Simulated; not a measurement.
# HfMo3Au3: from a guess to a relaxed structure, part 2 of 3

Where does this trial cell of HfMo3Au3 go when cell and atoms are let free?

DFT PBE, scalar-relativistic, plane waves, PAW. Earlier steps stand in the parts before.

**3. Rough relaxation on the coarse mesh**

Input file input.yaml:

```yaml
crystal:
  lattice:
    - [5.16552445, 0.0, 0.0]
    - [0.0, 5.16552445, 0.0]
    - [0.0, 0.0, 5.16552445]
  atoms:
    - { symbol: Hf, position: [0.0, 0.0, 0.0] }
    - { symbol: Mo, position: [0.5, 0.0, 0.0] }
    - { symbol: Mo, position: [0.0, 0.5, 0.0] }
    - { symbol: Mo, position: [0.0, 0.0, 0.5] }
    - { symbol: Au, position: [0.0, 0.5, 0.5] }
    - { symbol: Au, position: [0.5, 0.0, 0.5] }
    - { symbol: Au, position: [0.5, 0.5, 0.0] }
basis:
  ecutwfc: 420
kpoints:
  mp_grid: { grid: [4, 4, 4] }
hamiltonian:
  xc: pbe
scf:
  occupations: { method: gaussian, width: 0.1 }
  lower_state_search: "off"
output:
  forces: true
  stress: true
  eigenvalues: true
relax:
  adjacent_minimum: "off"
  f_tol: 0.04
  max_steps: 70
  cell: { stress_tol: 0.4 }
```

Launch:

```
$ dft run input.yaml --threads 1 --pin off --max-ram 2048MiB --backend cpu --events-out ev --progress --plain --runs-dir out
```

Log:

```text
Warning: RAYON_NUM_THREADS=1 ignored (pool sized by the plan → 1); use --threads N
Engine: dft, x86_64-unknown-linux-gnu
Pseudopotentials: kind: paw
Pseudopotential: Hf, paw, valence charge 26, recommended cutoff 420 eV (normal), Hf.paw
Pseudopotential: Mo, paw, valence charge 14, recommended cutoff 420 eV (normal), Mo.paw
Pseudopotential: Au, paw, valence charge 19, recommended cutoff 420 eV (normal), Au.paw
Functional definition: PBE
  parameter kappa = 0.804
  parameter beta = 0.06672455060314922
  exchange = pbe_x(kappa = kappa, mu = beta*pi^2/3)
  correlation = pbe_c(beta = beta)
Crystal: 7 atoms, lattice volume = 137.830 Å³
Basis set: ecut = 420 eV, 2721 PW (Γ), exchange–correlation on 72×72×72 points (8 copies of the dense FFT grid, shifted against one another)
Bands: 75, of which v1, the nominal top of the filled ones, is band 63 counted from 1 (62 counted from 0)
Symmetry: 48 space group operations
Space group: Pm-3m (ITA 221), of the structure as read, at distance tolerance 5.2e-5 Å
k-points: 10 of 64
Non-local potential: Hf, projectors of the file, l = 0: 3, l = 1: 2, l = 2: 2, l = 3: 3
Non-local potential: Mo, projectors of the file, l = 0: 3, l = 1: 2, l = 2: 2, l = 3: 1
Non-local potential: Au, projectors of the file, l = 0: 3, l = 1: 2, l = 2: 2, l = 3: 1
PAW form: soft (Blöchl's): semilocal exchange-correlation on the pseudo side does not see the compensation charge
PAW one-centre angular grid: Hf, 590 points (default); XC on 64 Gauss nodes
PAW one-centre angular grid: Mo, 590 points (default); XC on 64 Gauss nodes
PAW one-centre angular grid: Au, 590 points (default); XC on 64 Gauss nodes
Initial density: superposition of atomic densities (neutral atoms: chi_scale 0, normalization atom), corrected by the library's trained network
Initial wavefunctions: pseudopotential atomic-orbital guess
Functional: x = pbe(κ = 0.804, μ = 0.2195149727645171), c = pbe(β = 0.06672455060314922)
SCF iter   1: F=—  HF=-70029.598947 eV  |F-HF|=—  |Δ(HF+E_count)|=         —  Δρ=1.22e-2  dr2=3.89e-1  ethr=1.77e-3  ⟨swp⟩=5.8  Hψ=2423  notcnv=0  defer=4
preconditioner: auto → LDOS  [metal: Δε(μ)=0.033 eV  Ē_g=7.398 eV  σ=0.100 eV  W_gap=0.18  n_scr=32 (ndim 8)  ℏωp=26.3 eV  f_vac=0.029  D(μ)=12.23/eV (n_scr^D=146)  β→1.0]
SCF iter   2: F=—  HF=-70029.561060 eV  |F-HF|=—  |Δ(HF+E_count)|=   3.79e-2  Δρ=1.22e-2  dr2=1.44e-1  ethr=3.11e-4  ⟨swp⟩=2.0  Hψ=1364  notcnv=0  defer=36
SCF iter   3: F=—  HF=-70029.534697 eV  |F-HF|=—  |Δ(HF+E_count)|=   2.64e-2  Δρ=3.27e-3  dr2=2.78e-2  ethr=1.16e-4  ⟨swp⟩=2.0  Hψ=1291  notcnv=0  defer=36
SCF iter   4: F=—  HF=-70029.531266 eV  |F-HF|=—  |Δ(HF+E_count)|=   3.43e-3  Δρ=1.42e-3  dr2=6.75e-3  ethr=2.22e-5  ⟨swp⟩=2.0  Hψ=836  notcnv=0  defer=36
SCF iter   5: F=—  HF=-70029.530490 eV  |F-HF|=—  |Δ(HF+E_count)|=   7.75e-4  Δρ=6.16e-4  dr2=6.81e-4  ethr=5.40e-6  ⟨swp⟩=2.1  Hψ=1288  notcnv=0  defer=36
SCF iter   6: F=—  HF=-70029.530114 eV  |F-HF|=—  |Δ(HF+E_count)|=   3.76e-4  Δρ=1.93e-4  dr2=4.39e-5  ethr=5.45e-7  ⟨swp⟩=2.0  Hψ=1310  notcnv=0  defer=35
SCF iter   7: F=—  HF=-70029.530184 eV  |F-HF|=—  |Δ(HF+E_count)|=   6.98e-5  Δρ=6.53e-5  dr2=6.32e-6  ethr=3.51e-8  ⟨swp⟩=2.0  Hψ=885  notcnv=0  defer=33
SCF iter   8: F=—  HF=-70029.530184 eV  |F-HF|=—  |Δ(HF+E_count)|=   1.59e-8  Δρ=2.50e-5  dr2=1.05e-6  ethr=5.05e-9  ⟨swp⟩=2.0  Hψ=1039  notcnv=0  defer=33
SCF iter   9: F=-70029.530184 eV  HF=-70029.530184 eV  |F-HF|=4.18e-8  |Δ(HF+E_count)|=   8.71e-8  Δρ=6.90e-6  dr2=6.77e-8  ethr=8.00e-11  ⟨swp⟩=8.3  Hψ=3245  notcnv=0
SCF 1 converged in 9 iterations: F = -70029.530184 eV  dr2 = 6.77e-8
relax step   1: F+E_penalty+E_count = -70029.53018384 eV  Δ(F+E_penalty+E_count) = +0.000e0 eV  max|allowed force component| = 2.194e-29 eV/Å  Δτ_max = 0.0000 Å  P = +12.478 GPa  Ω = 137.830 Å³  (9 SCF iters, dr2 threshold 1.00e-7 eV, accepted)
Crystal: 7 atoms, lattice volume = 158.986 Å³
Basis set: ecut = 420 eV, 3071 PW (Γ), exchange–correlation on 72×72×72 points (8 copies of the dense FFT grid, shifted against one another)
Initial density: handed on by an earlier stage of this run
Initial wavefunctions: those handed on with the density
SCF iter   1: F=—  HF=-70031.014745 eV  |F-HF|=—  |Δ(HF+E_count)|=         —  Δρ=3.13e-2  dr2=5.86e0  ethr=3.10e-3  ⟨swp⟩=6.4  Hψ=2957  notcnv=0  defer=2
preconditioner: auto → LDOS  [metal: Δε(μ)=0.027 eV  Ē_g=6.855 eV  σ=0.100 eV  W_gap=0.15  n_scr=56 (ndim 8)  ℏωp=24.5 eV  f_vac=0.045  D(μ)=12.39/eV (n_scr^D=146)  β→1.0]
SCF iter   2: F=—  HF=-70030.074627 eV  |F-HF|=—  |Δ(HF+E_count)|=   9.40e-1  Δρ=2.79e-2  dr2=1.48e0  ethr=3.10e-3  ⟨swp⟩=2.6  Hψ=1111  notcnv=0  defer=41
SCF iter   3: F=—  HF=-70029.901745 eV  |F-HF|=—  |Δ(HF+E_count)|=   1.73e-1  Δρ=9.51e-3  dr2=3.49e-1  ethr=1.18e-3  ⟨swp⟩=2.6  Hψ=1191  notcnv=0  defer=36
SCF iter   4: F=—  HF=-70029.856531 eV  |F-HF|=—  |Δ(HF+E_count)|=   4.52e-2  Δρ=4.01e-3  dr2=3.99e-2  ethr=2.79e-4  ⟨swp⟩=2.0  Hψ=1184  notcnv=0  defer=36
SCF iter   5: F=—  HF=-70029.842316 eV  |F-HF|=—  |Δ(HF+E_count)|=   1.42e-2  Δρ=1.53e-3  dr2=4.08e-3  ethr=3.20e-5  ⟨swp⟩=2.0  Hψ=1275  notcnv=0  defer=36
SCF iter   6: F=—  HF=-70029.841833 eV  |F-HF|=—  |Δ(HF+E_count)|=   4.83e-4  Δρ=5.13e-4  dr2=4.90e-4  ethr=3.27e-6  ⟨swp⟩=2.0  Hψ=1355  notcnv=0  defer=36
SCF iter   7: F=—  HF=-70029.841836 eV  |F-HF|=—  |Δ(HF+E_count)|=   3.01e-6  Δρ=2.08e-4  dr2=6.85e-5  ethr=3.92e-7  ⟨swp⟩=2.0  Hψ=1290  notcnv=0  defer=34
SCF iter   8: F=—  HF=-70029.841848 eV  |F-HF|=—  |Δ(HF+E_count)|=   1.21e-5  Δρ=8.99e-5  dr2=2.29e-5  ethr=5.48e-8  ⟨swp⟩=2.0  Hψ=1139  notcnv=0  defer=34
SCF iter   9: F=—  HF=-70029.841847 eV  |F-HF|=—  |Δ(HF+E_count)|=   1.39e-6  Δρ=1.72e-5  dr2=7.29e-7  ethr=1.83e-8  ⟨swp⟩=2.0  Hψ=978  notcnv=0  defer=34
SCF iter  10: F=-70029.841847 eV  HF=-70029.841847 eV  |F-HF|=2.52e-8  |Δ(HF+E_count)|=   5.64e-8  Δρ=4.92e-6  dr2=3.34e-8  ethr=5.60e-10  ⟨swp⟩=10.5  Hψ=3330  notcnv=0
SCF 2 converged in 10 iterations: F = -70029.841847 eV  dr2 = 3.34e-8
relax step   2: F+E_penalty+E_count = -70029.84184694 eV  Δ(F+E_penalty+E_count) = -3.117e-1 eV  max|allowed force component| = 1.408e-28 eV/Å  Δτ_max = 0.0000 Å  P = -5.371 GPa  Ω = 158.986 Å³  energy of the carried Pulay correction = -6.859e-3 eV  (10 SCF iters, dr2 threshold 7.00e-7 eV, accepted)
Crystal: 7 atoms, lattice volume = 151.968 Å³
Basis set: ecut = 420 eV, 2945 PW (Γ), exchange–correlation on 72×72×72 points (8 copies of the dense FFT grid, shifted against one another)
iter 1 solved again at ethr=4.49e-4 eV; its pass at ethr=3.10e-3 eV (dr2=5.62e-1 eV) is discarded
SCF iter   1: F=—  HF=-70030.089096 eV  |F-HF|=—  |Δ(HF+E_count)|=         —  Δρ=1.03e-2  dr2=5.65e-1  ethr=4.49e-4  ⟨swp⟩=1.1  Hψ=3391  notcnv=0
preconditioner: auto → LDOS  [metal: Δε(μ)=0.007 eV  Ē_g=6.897 eV  σ=0.100 eV  W_gap=0.04  n_scr=56 (ndim 8)  ℏωp=25.0 eV  f_vac=0.038  D(μ)=12.63/eV (n_scr^D=146)  β→1.0]
SCF iter   2: F=—  HF=-70029.994000 eV  |F-HF|=—  |Δ(HF+E_count)|=   9.51e-2  Δρ=7.50e-3  dr2=7.98e-2  ethr=4.49e-4  ⟨swp⟩=2.1  Hψ=1084  notcnv=0
SCF iter   3: F=—  HF=-70029.992811 eV  |F-HF|=—  |Δ(HF+E_count)|=   1.19e-3  Δρ=3.42e-3  dr2=4.05e-2  ethr=6.38e-5  ⟨swp⟩=2.0  Hψ=1074  notcnv=0
SCF iter   4: F=—  HF=-70029.986594 eV  |F-HF|=—  |Δ(HF+E_count)|=   6.22e-3  Δρ=1.83e-3  dr2=4.01e-3  ethr=3.24e-5  ⟨swp⟩=2.0  Hψ=937  notcnv=0
SCF iter   5: F=—  HF=-70029.985633 eV  |F-HF|=—  |Δ(HF+E_count)|=   9.61e-4  Δρ=3.04e-4  dr2=1.21e-4  ethr=3.21e-6  ⟨swp⟩=2.0  Hψ=1185  notcnv=0
SCF iter   6: F=—  HF=-70029.985655 eV  |F-HF|=—  |Δ(HF+E_count)|=   2.15e-5  Δρ=2.14e-4  dr2=8.11e-5  ethr=9.70e-8  ⟨swp⟩=2.0  Hψ=1333  notcnv=0
SCF iter   7: F=—  HF=-70029.985637 eV  |F-HF|=—  |Δ(HF+E_count)|=   1.80e-5  Δρ=8.70e-5  dr2=1.30e-5  ethr=6.49e-8  ⟨swp⟩=2.0  Hψ=1260  notcnv=0
SCF iter   8: F=—  HF=-70029.985638 eV  |F-HF|=—  |Δ(HF+E_count)|=   1.20e-6  Δρ=2.43e-5  dr2=1.18e-6  ethr=1.04e-8  ⟨swp⟩=2.0  Hψ=908  notcnv=0
SCF iter   9: F=-70029.985638 eV  HF=-70029.985638 eV  |F-HF|=1.96e-9  |Δ(HF+E_count)|=   7.81e-8  Δρ=4.63e-6  dr2=2.66e-8  ethr=5.60e-10  ⟨swp⟩=8.8  Hψ=3206  notcnv=0
SCF 3 converged in 9 iterations: F = -70029.985638 eV  dr2 = 2.66e-8
relax step   3: F+E_penalty+E_count = -70029.98563785 eV  Δ(F+E_penalty+E_count) = -1.438e-1 eV  max|allowed force component| = 2.537e-29 eV/Å  Δτ_max = 0.0000 Å  P = -0.907 GPa  Ω = 151.968 Å³  energy of the carried Pulay correction = -4.694e-3 eV  (9 SCF iters, dr2 threshold 7.00e-7 eV, accepted)
Crystal: 7 atoms, lattice volume = 150.791 Å³
iter 1 solved again at ethr=1.28e-5 eV; its pass at ethr=3.10e-3 eV (dr2=1.60e-2 eV) is discarded
SCF iter   1: F=—  HF=-70029.992664 eV  |F-HF|=—  |Δ(HF+E_count)|=         —  Δρ=1.83e-3  dr2=1.78e-2  ethr=1.28e-5  ⟨swp⟩=2.5  Hψ=2849  notcnv=0
preconditioner: auto → LDOS  [metal: Δε(μ)=0.020 eV  Ē_g=6.957 eV  σ=0.100 eV  W_gap=0.11  n_scr=56 (ndim 8)  ℏωp=25.1 eV  f_vac=0.038  D(μ)=14.64/eV (n_scr^D=178)  β→1.0]
SCF iter   2: F=—  HF=-70029.989750 eV  |F-HF|=—  |Δ(HF+E_count)|=   2.91e-3  Δρ=1.32e-3  dr2=2.39e-3  ethr=1.28e-5  ⟨swp⟩=2.0  Hψ=938  notcnv=0
SCF iter   3: F=—  HF=-70029.989790 eV  |F-HF|=—  |Δ(HF+E_count)|=   3.97e-5  Δρ=7.85e-4  dr2=1.57e-3  ethr=1.91e-6  ⟨swp⟩=2.0  Hψ=1238  notcnv=0
SCF iter   4: F=—  HF=-70029.989503 eV  |F-HF|=—  |Δ(HF+E_count)|=   2.86e-4  Δρ=2.91e-4  dr2=1.34e-4  ethr=1.26e-6  ⟨swp⟩=2.0  Hψ=1029  notcnv=0
SCF iter   5: F=—  HF=-70029.989507 eV  |F-HF|=—  |Δ(HF+E_count)|=   3.96e-6  Δρ=6.51e-5  dr2=6.80e-6  ethr=1.07e-7  ⟨swp⟩=2.0  Hψ=1353  notcnv=0
SCF iter   6: F=—  HF=-70029.989504 eV  |F-HF|=—  |Δ(HF+E_count)|=   3.00e-6  Δρ=2.83e-5  dr2=8.14e-7  ethr=5.44e-9  ⟨swp⟩=2.0  Hψ=1348  notcnv=0
SCF iter   7: F=-70029.989504 eV  HF=-70029.989505 eV  |F-HF|=1.10e-7  |Δ(HF+E_count)|=   4.07e-7  Δρ=1.10e-5  dr2=2.04e-7  ethr=5.60e-10  ⟨swp⟩=4.9  Hψ=2883  notcnv=0
SCF 4 converged in 7 iterations: F = -70029.989504 eV  dr2 = 2.04e-7
relax step   4: F+E_penalty+E_count = -70029.98950442 eV  Δ(F+E_penalty+E_count) = -3.867e-3 eV  max|allowed force component| = 3.005e-29 eV/Å  Δτ_max = 0.0000 Å  P = -0.038 GPa  Ω = 150.791 Å³  energy of the carried Pulay correction = -4.321e-3 eV  (7 SCF iters, dr2 threshold 7.00e-7 eV, accepted)
Initial wavefunctions: pseudopotential atomic-orbital guess (no wavefunctions were taken with the density)
iter 1 solved again at ethr=9.03e-8 eV; its pass at ethr=3.10e-3 eV (dr2=1.13e-4 eV) is discarded
SCF iter   1: F=—  HF=-70029.990249 eV  |F-HF|=—  |Δ(HF+E_count)|=         —  Δρ=4.94e-4  dr2=1.47e-5  ethr=9.03e-8  ⟨swp⟩=4.0  Hψ=4534  notcnv=0
preconditioner: auto → LDOS  [metal: Δε(μ)=0.028 eV  Ē_g=6.963 eV  σ=0.100 eV  W_gap=0.16  n_scr=56 (ndim 8)  ℏωp=25.1 eV  f_vac=0.038  D(μ)=15.17/eV (n_scr^D=202)  β→1.0]
SCF iter   2: F=—  HF=-70029.993169 eV  |F-HF|=—  |Δ(HF+E_count)|=   2.92e-3  Δρ=5.90e-5  dr2=3.67e-6  ethr=1.18e-8  ⟨swp⟩=2.8  Hψ=1450  notcnv=0
SCF iter   3: F=—  HF=-70029.993146 eV  |F-HF|=—  |Δ(HF+E_count)|=   2.38e-5  Δρ=3.90e-5  dr2=1.06e-6  ethr=2.94e-9  ⟨swp⟩=3.0  Hψ=1419  notcnv=0
SCF iter   4: F=—  HF=-70029.993156 eV  |F-HF|=—  |Δ(HF+E_count)|=   1.01e-5  Δρ=1.17e-5  dr2=1.15e-7  ethr=8.45e-10  ⟨swp⟩=2.1  Hψ=1326  notcnv=0
SCF iter   5: F=—  HF=-70029.993157 eV  |F-HF|=—  |Δ(HF+E_count)|=   1.05e-6  Δρ=3.19e-6  dr2=2.08e-8  ethr=9.19e-11  ⟨swp⟩=2.0  Hψ=1345  notcnv=0
SCF iter   6: F=-70029.993157 eV  HF=-70029.993157 eV  |F-HF|=2.84e-9  |Δ(HF+E_count)|=   1.76e-8  Δρ=1.20e-6  dr2=4.17e-9  ethr=3.58e-12  ⟨swp⟩=4.0  Hψ=2368  notcnv=0
SCF 5 converged in 6 iterations: F = -70029.993157 eV  dr2 = 4.17e-9
relax step   5: F+E_penalty+E_count = -70029.99315682 eV  Δ(F+E_penalty+E_count) = -3.652e-3 eV  max|allowed force component| = 2.614e-29 eV/Å  Δτ_max = 0.0000 Å  P = -0.052 GPa  Ω = 150.791 Å³  stress off target by 5.24e-2 GPa  SCF on the basis re-selected at this cell (its energy is not comparable with the rows above)  (6 SCF iters)
basis re-selected at this cell: Δ(F+E_penalty+E_count) = -3.652e-3 eV, ΔP = -0.014 GPa vs the last step (what re-selecting the basis moved, of the pressure what is left beyond the Pulay correction that the steps carried, after the strain that the cell walked since its last selection, with what the two solves' SCF thresholds leave and, on support functions, any second-order correction that the steps lacked; it is no measure of the basis error at this ecutwfc). This SCF's stress stands 5.24e-2 GPa from its target on what of the cell is left free (relax.cell.stress_tol is 4.00e-1 GPa) and its largest allowed force component is 2.61e-29 eV/Å (relax.f_tol is 4.00e-2 eV/Å): within both
SCF converged after 6 iterations
Free energy (F): -70029.993157 eV
Harris-Foulkes:  -70029.993157 eV  (|F-HF|=2.84e-9)
Internal energy: -70029.917317 eV  (E = F + TS)
E sigma→0 (E₀):  -70029.955237 eV
Entropy (-TS):   -0.075840 eV (-10.834 meV/atom)
Fermi energy:    15.433541 eV
--- Per-component energies (eV) ---
  E_band       = -1372.699024
  E_kinetic    = 3560.990884
  E_local      = -16349.581210  (includes V_loc(G=0)·N_el)
  E_nonlocal   = -593.096488
  E_hartree    = 6940.095376
  E_xc         = -1530.787420
  E_vxc        = -1773.483912  (∫ρ·V_xc dr)
  E_paw        = -45652.005791  (= ΣΔE_a)
  E_vpaw       = -97.722581  (= ΣTr[D̂ρ^β])
  E_aug_tail   = 0.004430  (compensation charges beyond the density's cutoff)
  E_ewald      = -16405.537099
  E_smearing   = -0.075840  (= −TS)
  E_closure    = -0.000000  (closes the sum)
  Σ components = -70029.993157   (vs F -70029.993157, Δ=0.00e0)
--- Forces (eV/Å), atoms counted from 1 ---
  atom   1  Hf    -0.00000000    -0.00000000    -0.00000000
  atom   2  Mo     0.00000000     0.00000000     0.00000000
  atom   3  Mo    -0.00000000    -0.00000000    -0.00000000
  atom   4  Mo    -0.00000000    -0.00000000     0.00000000
  atom   5  Au    -0.00000000     0.00000000     0.00000000
  atom   6  Au     0.00000000    -0.00000000     0.00000000
  atom   7  Au    -0.00000000    -0.00000000     0.00000000
  max |Σ_I F_I| component: 3.02e-29 eV/Å
--- Stress (GPa, compression-positive) ---
       -0.052380      -0.000000       0.000000
       -0.000000      -0.052380       0.000000
        0.000000       0.000000      -0.052380
  P = ⅓ Tr σ = -0.0524 GPa (-0.524 kbar)
--- Band table (eV; the first three rows and the last of 10) ---
  k-point 0: bands = ["-90.1999", "-90.1998", "-90.1998", "-45.8514", "-45.5175", "-45.5175", "-45.4662", "-41.7341", "-41.7341", "-41.7341", "-41.7336", "-41.7336", "-41.7336", "-41.3802", "-41.3802", "-41.3802", "-19.7210", "-19.7210", "-19.7210", "-19.7053", "-19.7053", "-19.7053", "-19.5424", "-19.5424", "-19.5424", "-14.4554", "-14.4554", "-14.4554", "4.2336", "4.2336", "4.2336", "4.2345", "4.2350", "4.2350", "4.2350", "8.3239", "9.7606", "9.7606", "9.8747", "9.8747", "9.8747", "9.9241", "9.9891", "9.9891", "10.7169", "10.7169", "10.7169", "11.2208", "12.0725", "12.0725", "12.0725", "12.1852", "13.1519", "13.1519", "13.5268", "13.5268", "14.4079", "14.4079", "14.4079", "15.5322", "15.5322", "15.5322", "16.2888", "16.2888", "16.2888", "16.4240", "16.4240", "16.4240", "18.2525", "19.6410", "19.6410", "19.8496", "19.8496", "19.8496", "20.8516"]
  k-point 1: bands = ["-90.1999", "-90.1998", "-90.1998", "-45.8437", "-45.5186", "-45.5185", "-45.4747", "-41.7340", "-41.7340", "-41.7337", "-41.7337", "-41.7319", "-41.7315", "-41.3802", "-41.3802", "-41.3802", "-19.7247", "-19.7179", "-19.7179", "-19.7135", "-19.7064", "-19.7064", "-19.5445", "-19.5445", "-19.5064", "-14.5276", "-14.4566", "-14.4566", "4.2287", "4.2320", "4.2320", "4.2333", "4.2344", "4.2347", "4.2347", "8.6989", "9.7561", "9.8165", "9.9577", "9.9614", "10.1358", "10.1358", "10.2380", "10.4824", "10.6220", "10.8766", "10.8766", "11.3302", "11.8321", "11.8321", "12.0756", "12.1563", "12.8992", "13.1862", "13.4941", "13.8858", "13.8858", "13.9422", "14.3854", "14.9314", "15.4755", "15.4755", "16.0084", "16.0084", "16.2804", "16.4040", "16.4489", "17.1164", "17.1164", "19.1029", "19.5197", "19.5197", "19.5507", "19.8213", "20.5744"]
  k-point 2: bands = ["-90.1998", "-90.1998", "-90.1998", "-45.8356", "-45.5198", "-45.5194", "-45.4836", "-41.7338", "-41.7338", "-41.7338", "-41.7338", "-41.7298", "-41.7294", "-41.3802", "-41.3802", "-41.3802", "-19.7298", "-19.7216", "-19.7136", "-19.7136", "-19.7084", "-19.7084", "-19.5466", "-19.5466", "-19.4678", "-14.6007", "-14.4578", "-14.4578", "4.2226", "4.2300", "4.2300", "4.2330", "4.2342", "4.2346", "4.2346", "9.3238", "9.4251", "9.8319", "9.9715", "10.0860", "10.4890", "10.5747", "10.5747", "10.9641", "10.9734", "10.9734", "11.2898", "11.5006", "11.5257", "11.5257", "11.5548", "12.0787", "12.6548", "13.2398", "13.3613", "13.3613", "13.6804", "14.0692", "14.3631", "14.5283", "15.3682", "15.6144", "15.6144", "15.6915", "15.6915", "16.2720", "16.3853", "17.3863", "18.0136", "18.0136", "18.7853", "18.7853", "19.5253", "19.8140", "20.1956"]
  k-point 9: bands = ["-90.1998", "-90.1998", "-90.1998", "-45.7980", "-45.5240", "-45.5240", "-45.5240", "-41.7312", "-41.7312", "-41.7312", "-41.7280", "-41.7280", "-41.7280", "-41.3834", "-41.3786", "-41.3786", "-19.7446", "-19.7446", "-19.7446", "-19.7055", "-19.7055", "-19.7055", "-19.4960", "-19.4546", "-19.4546", "-14.6061", "-14.6061", "-14.6061", "4.2201", "4.2201", "4.2201", "4.2288", "4.2288", "4.2288", "4.2338", "10.3291", "10.6898", "10.6898", "10.6898", "10.8830", "10.8830", "10.8830", "11.2151", "11.2151", "11.5010", "11.5010", "11.5010", "11.8016", "11.8016", "11.8016", "12.6205", "12.6205", "12.6205", "12.9292", "13.4141", "13.4141", "13.4141", "13.8982", "13.8982", "13.8982", "14.8986", "14.8986", "14.8986", "15.2593", "15.2593", "15.5379", "15.8134", "15.8134", "15.8134", "17.1841", "17.1841", "17.1841", "17.5228", "17.5228", "17.9152"]
--- Relaxed structure (4 steps of the walk, 4 accepted, 1 SCFs on fresh bases) ---
  F+E_penalty+E_count = -70029.99315682 eV   max|allowed force component| = 2.614e-29 eV/Å   (the final SCF, on the basis selected at the relaxed cell)
  cell:  # Å, volume = 150.7914 Å³
    - [5.322621045125044, 1.0753108856162068e-33, -6.419766481290787e-35]
    - [1.0753108856162068e-33, 5.322621045125044, 5.1358131850326295e-34]
    - [-1.0913603018194335e-33, 6.419766481290786e-34, 5.322621045125044]
  atoms:
    - { symbol: Hf, position: [-3.106891722838944e-46, 1.0697759383496123e-47, 1.53401832669001e-47] }
    - { symbol: Mo, position: [0.5, -3.168829840285307e-47, 1.5340333053574157e-47] }
    - { symbol: Mo, position: [1.571585649534211e-47, 0.5, 1.2508538843231476e-47] }
    - { symbol: Mo, position: [-5.212960290563818e-47, 3.4060644359530904e-46, 0.5] }
    - { symbol: Au, position: [-1.0156505898350343e-46, 0.5, 0.5] }
    - { symbol: Au, position: [0.5, -2.0387849208583268e-47, 0.5] }
    - { symbol: Au, position: [0.5, 0.5, -7.509399729475033e-47] }
```

It took 35 s on 1 thread of Intel Xeon Platinum 8375C at 2.90GHz (Ice Lake), shared host; peak memory 0.52 GiB.

Relaxation path:

```csv
step,E - E(step 1) (eV/cell),largest force component (eV/Å),pressure (GPa),volume (Å³)
1,0.0000,0.0000,12.48,137.83
2,-0.3117,0.0000,-5.37,158.99
3,-0.4555,0.0000,-0.91,151.97
4,-0.4593,0.0000,-0.04,150.79
5,-0.4630,0.0000,-0.05,150.79
```

Step 1 is the start. Step 5 repeats the geometry before it on a plane-wave basis chosen anew for that cell, so its energy need not be comparable with the rows above.

|  | before | after | change |
| --- | --- | --- | --- |
| a (Å) | 5.166 | 5.323 | +3.0 % |
| b (Å) | 5.166 | 5.323 | +3.0 % |
| c (Å) | 5.166 | 5.323 | +3.0 % |
| volume (Å³/atom) | 19.69 | 21.54 | +9.4 % |
| shortest distance (Å) | 2.583 | 2.661 | +3.0 % |
| space group (0.01 Å) | Pm-3m | Pm-3m | same |

The run keeps the 48 symmetry operations of the start, so it could not have lowered the symmetry.

[end of part 2 of 3]
